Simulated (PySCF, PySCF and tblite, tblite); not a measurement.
# C₄H₉NSSi: a path driven as rotation about a bond, and NMR exchange

Aim: the barrier and rate of rotation about a bond in C₄H₉NSSi (`C=CN(C)C([SiH3])=S`), and what it does to NMR lines.

Computed with tblite 0.8.0 (tight binding) and PySCF 2.14.0 (DFT, with response routines of our own); each step states its level. Atoms count from 0 throughout.

## 1. The molecule as given

16 atoms, charge 0, multiplicity 1; geometry from: force field or distance geometry start.

Bonds of the start (Å): C0–C1 1.32, C0–H7 1.08, C0–H8 1.09, C1–H9 1.09, C1–N2 1.41, C3–H10 1.09, C3–H11 1.11, C3–H12 1.09, C4–S6 1.69, C4–Si5 1.93, N2–C3 1.48, N2–C4 1.41, Si5–H13 1.50, Si5–H14 1.49, Si5–H15 1.50.

## 2. GFN2-xTB relaxation, start minimum

Job settings and geometry (Å):

```
{"job": {"xc": "GFN2-xTB", "basis": "xTB", "kind": "relax"}, "charge": 0, "multiplicity": 1}
C     -2.059400     1.190800     0.149600
C     -0.792300     0.819000     0.233100
N     -0.229200    -0.375100    -0.248700
C     -1.157000    -1.293500    -0.951600
C      1.144400    -0.681500    -0.114600
Si     2.426000     0.431400     0.799100
S      1.917200    -2.048900    -0.751400
H     -2.833200     0.610500    -0.327300
H     -2.377400     2.140700     0.574200
H     -0.124500     1.503500     0.753100
H     -1.557900    -0.809000    -1.837300
H     -1.975500    -1.574100    -0.261800
H     -0.689500    -2.229100    -1.250500
H      3.739300    -0.231700     1.083400
H      2.692000     1.677800     0.018000
H      1.869500     0.878200     2.121500
```

Launch:

```
OMP_NUM_THREADS=1 python ens_run.py task.json out
```

This one command runs the whole study; its stages follow in the order run.

Output:

```text
step      E/eV     max force
  0    -571.59667    1.665
  1    -571.70264    1.116
  2    -571.77090    1.056
  3    -571.82497    0.791
  4    -571.86849    0.424
  5    -571.88572    0.330
  6    -571.90288    0.454
  7    -571.91475    0.311
  8    -571.92319    0.207
  9    -571.92876    0.179
 10    -571.93421    0.212
 11    -571.93916    0.211
 12    -571.94310    0.183
 13    -571.94551    0.104
 14    -571.94700    0.102
 15    -571.94813    0.071
 16    -571.94883    0.066
 17    -571.94917    0.047
 18    -571.94939    0.046
 19    -571.94961    0.050
 20    -571.94982    0.038
 21    -571.94997    0.028
 22    -571.95005    0.023
 23    -571.95013    0.024
 24    -571.95026    0.034
 25    -571.95046    0.046
 26    -571.95076    0.054
 27    -571.95112    0.051
 28    -571.95146    0.042
 29    -571.95173    0.047
 30    -571.95197    0.043
 31    -571.95227    0.039
 32    -571.95260    0.043
 33    -571.95288    0.042
 34    -571.95306    0.032
 35    -571.95321    0.032
 36    -571.95337    0.035
 37    -571.95359    0.050
 38    -571.95385    0.053
 39    -571.95412    0.046
 40    -571.95439    0.048
 41    -571.95468    0.050
 42    -571.95492    0.041
 43    -571.95510    0.030
 44    -571.95523    0.035
 45    -571.95539    0.037
 46    -571.95557    0.039
 47    -571.95571    0.031
 48    -571.95581    0.022
 49    -571.95590    0.028
 50    -571.95600    0.029
 51    -571.95611    0.029
 52    -571.95618    0.018
 53    -571.95623    0.018
 54    -571.95629    0.025
 55    -571.95639    0.029
 56    -571.95651    0.031
 57    -571.95660    0.022
 58    -571.95665    0.017
 59    -571.95667    0.016
 60    -571.95670    0.016
 61    -571.95673    0.014
 62    -571.95674    0.009
 63    -571.95675    0.009
 64    -571.95676    0.009
 65    -571.95677    0.012
 66    -571.95679    0.011
 67    -571.95680    0.008
 68    -571.95681    0.011
 69    -571.95682    0.011
 70    -571.95684    0.008
 71    -571.95684    0.008
 72    -571.95685    0.005
 73    -571.95685    0.005
 74    -571.95686    0.004
 75    -571.95686    0.004
 76    -571.95686    0.005
 77    -571.95687    0.005
 78    -571.95688    0.009
 79    -571.95689    0.014
 80    -571.95690    0.014
 81    -571.95691    0.010
 82    -571.95692    0.009
 83    -571.95693    0.008
 84    -571.95695    0.011
 85    -571.95696    0.011
 86    -571.95696    0.007
 87    -571.95697    0.005
 88    -571.95697    0.005
 89    -571.95698    0.009
 90    -571.95699    0.007
 91    -571.95699    0.004
 92    -571.95699    0.004
 93    -571.95700    0.003
 94    -571.95700    0.004
 95    -571.95700    0.005
 96    -571.95701    0.005
 97    -571.95701    0.007
 98    -571.95702    0.007
 99    -571.95702    0.006
100    -571.95703    0.004
101    -571.95703    0.004
102    -571.95703    0.004
103    -571.95703    0.004
104    -571.95704    0.005
105    -571.95704    0.004
106    -571.95704    0.003
107    -571.95704    0.004
108    -571.95704    0.004
109    -571.95705    0.005
110    -571.95705    0.006
111    -571.95706    0.005
112    -571.95706    0.006
113    -571.95707    0.006
114    -571.95707    0.005
115    -571.95708    0.005
116    -571.95708    0.004
117    -571.95708    0.004
118    -571.95708    0.004
119    -571.95708    0.003
120    -571.95709    0.002
```

The energy fell by 0.360 eV, and the atoms moved 0.15 Å (root mean square).

## 3. Relaxed scan, rotation

Job settings and geometry (Å):

```
{"job": {"xc": "GFN2-xTB", "basis": "xTB", "coordinate": [["t", [5, 4, 2, 1], 0.25], ["t", [5, 4, 2, 3], 0.25], ["t", [6, 4, 2, 1], 0.25], ["t", [6, 4, 2, 3], 0.25]], "kind": "drive"}, "charge": 0, "multiplicity": 1}
C     -2.000074     1.205605     0.113364
C     -0.733972     0.818089     0.228027
N     -0.202969    -0.370983    -0.237986
C     -1.102302    -1.278490    -0.919134
C      1.099292    -0.674138    -0.063920
Si     2.343278     0.473817     0.815721
S      1.745076    -2.096336    -0.610759
H     -2.765263     0.622875    -0.364855
H     -2.305175     2.154374     0.514312
H     -0.016796     1.456383     0.723113
H     -1.528310    -0.791953    -1.797422
H     -1.905338    -1.583913    -0.247136
H     -0.540096    -2.157052    -1.230941
H      3.631831    -0.198033     0.800707
H      2.397433     1.738916     0.077578
H      1.875788     0.689782     2.187918
```

Output:

```text
point  coordinate     E/eV
  0    104.200     -571.93134
  1    118.600     -571.84862
  2    133.000     -571.69312
  3    147.500     -571.47289
  4    162.700     -571.22230
  5    179.800     -571.06626
  6    196.700     -571.22664
  7    211.700     -571.46018
  8    226.200     -571.65446
  9    240.600     -571.78589
 10    255.100     -571.85311
 11    269.700     -571.87033
```

The highest point is number 5, 19.9 kcal/mol above the first.

## 4. Nudged elastic band, leg 1

Changed since step 3:

```diff
@@ -1,2 +1,2 @@
-{"job": {"xc": "GFN2-xTB", "basis": "xTB", "coordinate": [["t", [5, 4, 2, 1], 0.25], ["t", [5, 4, 2, 3], 0.25], ["t", [6, 4, 2, 1], 0.25], ["t", [6, 4, 2, 3], 0.25]], "kind": "drive"}, "charge": 0, "multiplicity": 1}
+{"job": {"xc": "GFN2-xTB", "basis": "xTB", "kind": "neb"}, "charge": 0, "multiplicity": 1}
 C     -2.000074     1.205605     0.113364
```

Output:

```text
image   E - E0 / eV
  0       0.0000
  1       0.1342
  2       0.5345
  3       0.8996
  4       0.3750
  5       0.1182
  6       0.0723
```

The highest point is number 3, 20.7 kcal/mol above the first.

## 5. Saddle search, leg 1

Job settings and geometry (Å):

```
{"job": {"xc": "GFN2-xTB", "basis": "xTB", "kind": "saddle"}, "charge": 0, "multiplicity": 1}
C     -2.203354     1.241035    -0.253781
C     -0.885054     1.077565    -0.229844
N     -0.205950    -0.118669    -0.119805
C     -0.913755    -1.371693    -0.251086
C      1.162241    -0.132213    -0.468794
Si     2.396080    -0.064180     0.983995
S      1.648590    -0.050731    -2.021382
H     -2.897756     0.422049    -0.268869
H     -2.620883     2.230125    -0.242360
H     -0.221380     1.932655    -0.220769
H     -1.379267    -1.476223    -1.238241
H     -1.686813    -1.430656     0.515836
H     -0.208376    -2.189463    -0.107756
H      3.407302    -1.101184     0.810512
H      2.995861     1.267703     0.908163
H      1.612512    -0.236118     2.204182
```

Output:

```text
step      E/eV     max force
  0    -571.05748   0.0331
  1    -571.06512   0.0586
  2    -571.06763   0.1309
  3    -571.06720   0.0336
  4    -571.06895   0.0389
  5    -571.07022   0.0453
  6    -571.07156   0.0253
  7    -571.07300   0.0731
  8    -571.07229   0.0110
  9    -571.07325   0.0243
 10    -571.07426   0.0282
 11    -571.07535   0.0183
 12    -571.07676   0.0433
 13    -571.07597   0.0102
 14    -571.07681   0.0161
 15    -571.07766   0.0185
 16    -571.07853   0.0124
 17    -571.07967   0.0279
 18    -571.08081   0.0333
 19    -571.08191   0.0341
 20    -571.08296   0.0340
 21    -571.08431   0.0328
 22    -571.08527   0.0971
 23    -571.08504   0.0146
 24    -571.08579   0.0318
 25    -571.08641   0.0383
 26    -571.08695   0.0219
 27    -571.08719   0.0335
 28    -571.08731   0.0071
 29    -571.08734   0.0055
 30    -571.08735   0.0014
lowest wavenumbers (cm-1): -165.0 74.7 79.3 134.3 151.2 169.4
```

Point group C1; 1 imaginary mode, 165i cm⁻¹, carried by C3, S6, C1, Si5. Steps downhill from it reached both ends.

## 6. Saddle search, other pyramid

Job settings and geometry (Å):

```
{"job": {"xc": "GFN2-xTB", "basis": "xTB", "kind": "saddle"}, "charge": 0, "multiplicity": 1}
C     -1.749362    -1.181989     1.464400
C     -0.732183    -1.180732     0.611449
N     -0.193198    -0.081429    -0.035641
C     -0.577922     1.247816     0.386913
C      1.148452    -0.197627    -0.475602
Si     2.405689    -0.109932     0.948465
S      1.518814    -0.382041    -2.049243
H     -2.239745    -0.287201     1.800135
H     -2.128634    -2.111393     1.846066
H     -0.263119    -2.108900     0.310425
H     -0.272183     1.459577     1.418088
H     -1.659674     1.345425     0.303989
H     -0.106568     1.972286    -0.276831
H      3.745720    -0.293642     0.405269
H      2.223032     1.203559     1.562666
H      2.029250    -1.175044     1.877197
```

Output:

```text
step      E/eV     max force
  0    -571.01552   0.3986
  1    -571.04063   0.2483
  2    -571.05318   0.1412
  3    -571.05840   0.0758
  4    -571.05837   0.1550
  5    -571.05920   0.0239
  6    -571.05973   0.0185
  7    -571.05998   0.0657
  8    -571.05998   0.0094
  9    -571.06026   0.0210
 10    -571.06053   0.0249
 11    -571.06083   0.0153
 12    -571.06105   0.0413
 13    -571.06098   0.0059
 14    -571.06115   0.0132
 15    -571.06130   0.0164
 16    -571.06145   0.0094
 17    -571.06156   0.0261
 18    -571.06152   0.0037
lowest wavenumbers (cm-1): -156.2 45.3 75.6 143.8 162.5 173.7
```

Point group C1; 1 imaginary mode, 156i cm⁻¹, carried by C3, S6, C1, Si5. Steps downhill from it reached both ends.

## 7. Shieldings, start: PBE0/pcSseg-1

Job settings and geometry (Å):

```
{"job": {"kind": "nmr", "xc": "PBE0", "basis": "pcSseg-1", "pop": false}, "charge": 0, "multiplicity": 1}
C     -2.000074     1.205605     0.113364
C     -0.733972     0.818089     0.228027
N     -0.202969    -0.370983    -0.237986
C     -1.102302    -1.278490    -0.919134
C      1.099292    -0.674138    -0.063920
Si     2.343278     0.473817     0.815721
S      1.745076    -2.096336    -0.610759
H     -2.765263     0.622875    -0.364855
H     -2.305175     2.154374     0.514312
H     -0.016796     1.456383     0.723113
H     -1.528310    -0.791953    -1.797422
H     -1.905338    -1.583913    -0.247136
H     -0.540096    -2.157052    -1.230941
H      3.631831    -0.198033     0.800707
H      2.397433     1.738916     0.077578
H      1.875788     0.689782     2.187918
```

Output:

```text
coarse grid: 14240 points
cycle   1  E = -899.5596030588  dE =  8.735e-01  |g| = 4.673e-01  |ddm| = 3.680e+00
cycle   2  E = -899.3700225340  dE =  1.896e-01  |g| = 9.775e-01  |ddm| = 1.681e+00
cycle   3  E = -899.6202564207  dE = -2.502e-01  |g| = 1.286e-01  |ddm| = 1.195e+00
cycle   4  E = -899.6242262772  dE = -3.970e-03  |g| = 4.272e-02  |ddm| = 1.698e-01
cycle   5  E = -899.6246903859  dE = -4.641e-04  |g| = 1.447e-02  |ddm| = 5.988e-02
cycle   6  E = -899.6247466661  dE = -5.628e-05  |g| = 3.691e-03  |ddm| = 1.836e-02
cycle   7  E = -899.6247499629  dE = -3.297e-06  |g| = 6.289e-04  |ddm| = 3.973e-03
final grid: 127848 points
cycle   8  E = -899.6665761404  dE = -2.514e-05  |g| = 9.812e-03  |ddm| = 2.979e-02
cycle   9  E = -899.6665064667  dE =  6.967e-05  |g| = 1.838e-02  |ddm| = 3.032e-02
cycle  10  E = -899.6666003734  dE = -9.391e-05  |g| = 2.755e-03  |ddm| = 2.317e-02
cycle  11  E = -899.6666021821  dE = -1.809e-06  |g| = 3.901e-04  |ddm| = 2.593e-03
cycle  12  E = -899.6666022212  dE = -3.913e-08  |g| = 1.836e-04  |ddm| = 6.703e-04
cycle  13  E = -899.6666022301  dE = -8.915e-09  |g| = 4.262e-05  |ddm| = 1.860e-04
cycle  14  E = -899.6666022306  dE = -5.166e-10  |g| = 1.153e-05  |ddm| = 6.595e-05
converged SCF energy = -899.6666022306

GIAO shielding tensors (ppm)
atom      isotropic    diamagn.    paramagn.     s11        s22        s33       span
  0 C       87.022     255.017    -167.995      2.868     87.264    170.933    168.065
  1 C       41.403     256.845    -215.441    -60.914     64.137    120.988    181.902
  2 N       53.033     332.547    -279.514    -87.096     72.472    173.723    260.819
  3 C      155.884     246.688     -90.804    127.166    163.639    176.846     49.680
  4 C      -38.014     256.146    -294.160   -203.860    -36.969    126.789    330.649
  5 Si     418.355     879.742    -461.388    338.627    449.528    466.909    128.283
  6 S     -114.241    1057.752   -1171.993   -959.501     26.577    590.201   1549.702
  7 H       26.997      32.062      -5.065     24.317     25.067     31.609      7.292
  8 H       27.033      29.663      -2.630     25.077     26.251     29.770      4.693
  9 H       24.793      34.043      -9.250     21.169     22.783     30.428      9.259
 10 H       29.281      30.553      -1.272     25.113     27.156     35.575     10.463
 11 H       29.287      30.531      -1.245     25.128     27.109     35.622     10.494
 12 H       25.016      30.133      -5.117     17.745     26.833     30.471     12.726
 13 H       26.810      28.587      -1.778     22.161     27.542     30.726      8.565
 14 H       26.869      29.296      -2.426     22.835     26.601     31.171      8.336
 15 H       26.870      29.296      -2.427     22.831     26.605     31.173      8.342
```

Wall time 20 s (1 thread of AMD EPYC 7R13, shared host); peak memory 0.83 GiB.

This run: HOMO -6.12 eV, LUMO -1.70 eV; dipole 3.26 D.

## 8. Shieldings, saddle of leg 1: PBE0/pcSseg-1

Job settings and geometry (Å):

```
{"job": {"kind": "nmr", "xc": "PBE0", "basis": "pcSseg-1", "pop": false}, "charge": 0, "multiplicity": 1}
C     -2.139608     1.322481    -0.387101
C     -0.830809     1.119775    -0.296896
N     -0.193198    -0.081429    -0.035641
C     -0.953573    -1.311500    -0.082689
C      1.148452    -0.197627    -0.475602
Si     2.405689    -0.109932     0.948465
S      1.518814    -0.382041    -2.049243
H     -2.865285     0.533014    -0.324060
H     -2.520736     2.317742    -0.519414
H     -0.137285     1.947254    -0.377114
H     -1.350339    -1.515378    -1.084014
H     -1.778510    -1.243975     0.625486
H     -0.301614    -2.133258     0.212693
H      3.745720    -0.293642     0.405269
H      2.223032     1.203559     1.562666
H      2.029250    -1.175044     1.877197
```

Output:

```text
coarse grid: 14240 points
cycle   1  E = -899.5354002783  dE =  7.966e-01  |g| = 4.366e-01  |ddm| = 3.700e+00
cycle   2  E = -899.4204895519  dE =  1.149e-01  |g| = 8.012e-01  |ddm| = 1.146e+00
cycle   3  E = -899.5819804134  dE = -1.615e-01  |g| = 1.619e-01  |ddm| = 8.653e-01
cycle   4  E = -899.5887053439  dE = -6.725e-03  |g| = 4.547e-02  |ddm| = 2.150e-01
cycle   5  E = -899.5892224875  dE = -5.171e-04  |g| = 1.391e-02  |ddm| = 5.946e-02
cycle   6  E = -899.5892711679  dE = -4.868e-05  |g| = 4.344e-03  |ddm| = 1.700e-02
cycle   7  E = -899.5892752800  dE = -4.112e-06  |g| = 1.342e-03  |ddm| = 4.701e-03
final grid: 127848 points
cycle   8  E = -899.6316563033  dE = -2.363e-05  |g| = 1.028e-02  |ddm| = 3.006e-02
cycle   9  E = -899.6315709938  dE =  8.531e-05  |g| = 2.035e-02  |ddm| = 3.079e-02
cycle  10  E = -899.6316816089  dE = -1.106e-04  |g| = 3.352e-03  |ddm| = 2.307e-02
cycle  11  E = -899.6316844934  dE = -2.885e-06  |g| = 2.437e-04  |ddm| = 3.106e-03
cycle  12  E = -899.6316845060  dE = -1.253e-08  |g| = 1.016e-04  |ddm| = 3.823e-04
cycle  13  E = -899.6316845079  dE = -1.943e-09  |g| = 4.053e-05  |ddm| = 9.962e-05
cycle  14  E = -899.6316845083  dE = -4.129e-10  |g| = 7.149e-06  |ddm| = 4.510e-05
converged SCF energy = -899.6316845083

GIAO shielding tensors (ppm)
atom      isotropic    diamagn.    paramagn.     s11        s22        s33       span
  0 C      101.501     255.389    -153.888      8.292    119.088    177.123    168.831
  1 C       41.726     254.843    -213.117    -73.313     56.345    142.146    215.459
  2 N      124.618     332.041    -207.424     58.901    114.460    200.491    141.590
  3 C      149.846     247.899     -98.053    115.269    155.089    179.180     63.910
  4 C     -142.732     257.914    -400.646   -406.734   -134.206    112.744    519.478
  5 Si     419.662     880.077    -460.414    364.589    429.130    465.267    100.679
  6 S    -1030.458    1057.219   -2087.677  -2741.201   -972.435    622.262   3363.463
  7 H       27.586      32.648      -5.062     25.056     25.733     31.969      6.913
  8 H       27.430      29.536      -2.106     25.666     26.263     30.362      4.697
  9 H       25.644      32.634      -6.990     22.676     24.733     29.522      6.845
 10 H       29.028      30.940      -1.912     24.690     27.100     35.294     10.603
 11 H       28.741      31.740      -2.999     25.610     26.549     34.065      8.455
 12 H       29.014      31.354      -2.340     24.608     28.529     33.903      9.295
 13 H       27.243      28.658      -1.415     23.756     26.420     31.553      7.797
 14 H       27.254      29.255      -2.001     23.949     27.094     30.719      6.771
 15 H       27.160      29.279      -2.119     23.829     27.158     30.494      6.666
```

Run time: 27 s. Hardware: 1 thread of AMD EPYC 7R13, shared host; peak memory 0.85 GiB.

In short: HOMO -6.04 eV, LUMO -2.82 eV; dipole 1.56 D.

Orbitals, density, ELF and potential are computed afterwards from the orbital file.

Frontier orbitals at PBE0/pcSseg-1, with the share of their density that lies nearest to each atom:

```
orbital  energy (eV)                    lies on
   HOMO        -6.04  N2 34 %; C0 29 %; C1 10 %
   LUMO        -2.82           S6 44 %; C4 40 %
```

ELF in a plane through or near 8 of the atoms.

Ten even steps from '0' (0.00) to '9' (1.00):
```
0000000000000000000000000000
0000000000000000000000000000
0000000000000000000000000000
0000000000000000000000000000
0000000145200299200698200000
0000000377400699502999700000
0000122488400399634999700000
0003787335410056274397200000
0007999141441254191763000000
0007999272765758445998300000
0003788102756635104999600000
0000112343311588310488300000
0000000221000444640011000000
0000000100008962651000000000
0000000000049995320000000000
0000000000059993000000000000
0000000000007740000000000000
0000000000000000000000000000
0000000000000000000000000000
0000000000000000000000000000
```
The map spans 12.6 Å across and 9.5 Å up, centred on the molecule. Atoms in the plane (x, y in Å): C0 (2.4, 0.9), C1 (1.1, 0.9), N2 (0.2, -0.1), C3 (0.7, -1.5), Si5 (-2.5, 0.4), H7 (2.9, -0.1), H8 (3.0, 1.8), H12 (-0.2, -2.1).

On the surface of density 0.002 e/bohr³ the electrostatic potential runs from -0.98 V near S6 to 1.23 V near H13.

(Continued in part 2 of 2.)
